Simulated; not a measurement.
# C2H6SeSi: ladder of methods at one geometry from a Python script

How do the methods compare on C2H6SeSi, in result and in cost? A script is to give a ladder of methods at one geometry; the system is C2H6SeSi. SMILES: [SiH3]CC=[Se].

Program: the Python package of the program. The levels of theory stand in the script. These are calculated values, not measurements.

### Step 1. The system

Bond lengths: Si1–C2 1.806 Å, C2–C3 1.476 Å, C3–Se4 1.754 Å, Si1–H5 1.503 Å, Si1–H6 1.522 Å, Si1–H7 1.492 Å, C2–H8 1.066 Å, C2–H9 1.156 Å, C3–H10 1.130 Å. Angles (14 of 15 angles, heavy atoms first): Si1–C2–C3 107.9°, C2–C3–Se4 120.1°, Si1–C2–H8 111.0°, Si1–C2–H9 109.1°, C3–C2–H8 108.4°, C3–C2–H9 111.6°, C2–Si1–H5 111.8°, C2–Si1–H6 110.7°, C2–Si1–H7 112.0°, C2–C3–H10 118.4°, Se4–C3–H10 121.5°, H8–C2–H9 108.8°, H5–Si1–H6 106.6°, H5–Si1–H7 108.7°.

c2h6sesi.xyz, read by the script:

```xyz
10

Si   -0.73110    0.96280   -0.20160
C     0.05340   -0.39330    0.69680
C     1.08450   -0.98110   -0.18060
Se    0.63630   -1.65600   -1.73600
H    -1.38310    0.48830   -1.46940
H    -1.82750    1.60320    0.63850
H     0.23870    2.04520   -0.53810
H    -0.65490   -1.15160    0.93900
H     0.51060    0.01600    1.67700
H     2.15610   -0.98470    0.17740
```

### Step 2. Script

c2h6sesi_methods.py

```python
from pathlib import Path

import dft as az
import numpy as np

mol = az.Crystal.molecule_from_extxyz('c2h6sesi.xyz')

model = mol.calculation().basis(gaussian='def2-SVP')

print('functional    E (Ha)        dipole (D)   HOMO (eV)  LUMO (eV)')
for name in ['hf', 'lda', 'cam_b3lyp', 'lc_wpbe', 'b3lyp', 'pbe0']:
    rep = model.functional(name).forces().orbitals().run(threads=1, runs_dir='runs').report
    lines = Path(rep['orbitals_path']).read_text().splitlines()
    field_of = lambda key: [line.split('=')[1].strip() for line in lines if line.startswith(key)]
    orbitals = [(27.211386 * float(e), s, float(n)) for e, s, n in zip(field_of('Ene='), field_of('Spin='), field_of('Occup='))]
    homo = max(e for e, _, n in orbitals if n > 0.5)
    lumo = min(e for e, _, n in orbitals if n < 0.5)
    dipole = 4.803205 * np.linalg.norm(rep['charge_distribution']['dipole_moment_e_ang'])
    print(f'{name:10s} {rep["free_energy_ev"] / 27.211386246:14.6f} {dipole:9.3f} {homo:11.3f} {lumo:10.3f}')
```

### Step 3. What the engine is handed

The engine receives this input (first run):

```yaml
crystal:
  periodic: [false, false, false]
  atoms:
    - { symbol: Si, position_ang: [-0.7311, 0.9628, -0.2016] }
    - { symbol: C, position_ang: [0.0534, -0.3933, 0.6968] }
    - { symbol: C, position_ang: [1.0845, -0.9811, -0.1806] }
    - { symbol: Se, position_ang: [0.6363, -1.656, -1.736] }
    - { symbol: H, position_ang: [-1.3831, 0.4883, -1.4694] }
    - { symbol: H, position_ang: [-1.8275, 1.6032, 0.6385] }
    - { symbol: H, position_ang: [0.2387, 2.0452, -0.5381] }
    - { symbol: H, position_ang: [-0.6549, -1.1516, 0.939] }
    - { symbol: H, position_ang: [0.5106, 0.016, 1.677] }
    - { symbol: H, position_ang: [2.1561, -0.9847, 0.1774] }
basis:
  gaussian:
    orbitals: def2-SVP
hamiltonian:
  xc: hf
output:
  orbitals: {}
  forces: true
```

### Step 4. Running it

Command:

```console
$ python c2h6sesi_methods.py
```

What it wrote:

```text
functional    E (Ha)        dipole (D)   HOMO (eV)  LUMO (eV)
hf           -2767.504643     2.465      -8.760      1.119
lda          -2765.027941     1.973      -5.090     -3.462
cam_b3lyp    -2770.448082     2.031      -7.411     -1.275
lc_wpbe      -2769.897275     2.114      -8.856     -0.303
b3lyp        -2770.432902     1.979      -5.887     -2.595
pbe0         -2769.870534     2.061      -6.185     -2.475
```

Run time: 28 s. Hardware: 1 thread of Arm Neoverse V2, shared host; peak memory 0.35 GiB.

### Step 5. What changed from run to run

The engine's inputs for some of the other runs:

Run 2, against run 1:

```diff
@@ -18 +18 @@
-  xc: hf
+  xc: lda
```

Run 3, against run 1:

```diff
@@ -18 +18 @@
-  xc: hf
+  xc: cam_b3lyp
```

Run 4, against run 1:

```diff
@@ -18 +18 @@
-  xc: hf
+  xc: lc_wpbe
```

### Step 6. The engine's runs

The 6 runs, in the order started:

```tsv
run	functional	energy (eV)	SCF cycles	CPU time (s)
1	hf	-75307.6378	11	2.6
2	lda	-75240.2433	19	2.2
3	cam_b3lyp	-75387.7328	19	6.6
4	lc_wpbe	-75372.7446	20	5.2
5	b3lyp	-75387.3198	17	5.5
6	pbe0	-75372.0170	17	5.5
```

Totals under unlike functionals or potentials can't be compared directly.

The fields below are those of run 1.

### Step 7. Pictures from the orbitals

Orbitals, density, ELF and potential are computed afterwards from the orbital file.

Frontier orbitals at Hartree-Fock/def2-SVP, with the share of their density that lies nearest to each atom:

```tsv
orbital	energy (eV)	lies on
HOMO	-8.76	Se4 84 %
LUMO	1.12	C3 39 %; Se4 39 %; H10 9 %
```

ELF in a plane through or near 4 of the atoms.

Values, 10 rows by 14 columns:
```
0.00 0.00 0.00 0.00 0.00 0.00 0.00 0.00 0.00 0.00 0.00 0.00 0.00 0.00
0.00 0.00 0.00 0.00 0.00 0.00 0.01 0.01 0.00 0.00 0.00 0.00 0.00 0.00
0.00 0.00 0.00 0.00 0.00 0.36 0.92 0.82 0.04 0.01 0.08 0.02 0.00 0.00
0.00 0.00 0.00 0.01 0.02 0.37 0.94 0.83 0.07 0.29 0.98 0.97 0.19 0.00
0.00 0.00 0.01 0.10 0.27 0.68 0.39 0.60 0.55 0.90 1.00 1.00 0.84 0.00
0.00 0.00 0.05 0.26 0.72 0.59 0.41 0.73 0.20 0.11 0.87 0.86 0.34 0.00
0.00 0.03 0.51 0.74 0.30 0.33 0.37 0.21 0.99 0.99 0.35 0.03 0.00 0.00
0.00 0.11 0.80 0.93 0.31 0.27 0.85 0.08 0.99 1.00 0.82 0.03 0.00 0.00
0.00 0.00 0.45 0.75 0.77 0.63 0.50 0.03 0.10 0.57 0.09 0.00 0.00 0.00
0.00 0.00 0.00 0.08 0.09 0.06 0.04 0.00 0.00 0.00 0.00 0.00 0.00 0.00
```
The map spans 10.1 Å across and 8.7 Å up, centred on the molecule. Atoms in the plane (x, y in Å): C2 (-0.3, 0.7), Se4 (-1.7, -1.8), H5 (1.3, -1.6), H6 (2.4, 0.5).

On the surface of density 0.002 e/bohr³ the electrostatic potential runs from -1.07 V near Se4 to 1.49 V near H9.

### Step 8. What came out

```
                                               quantity    value
                                          runs compared        6
HOMO-LUMO gap of the mean field (Hartree-Fock/def2-SVP)  9.88 eV
```

In words: All 6 runs converged, in 11 to 20 cycles. The geometry is a force-field or estimated start, not a minimum of this method, and the basis set is short of its limit. A lower total doesn't mark the better method: functionals have no common bound, and MP2 and coupled cluster aren't variational. b3lyp holds the VWN-RPA fit, as in Gaussian; the form of ORCA and Turbomole is b3lyp5. Levels such as HOMO and LUMO are orbital energies: with these approximate functionals they aren't the ionisation energy and electron affinity, and their gap isn't the fundamental gap.
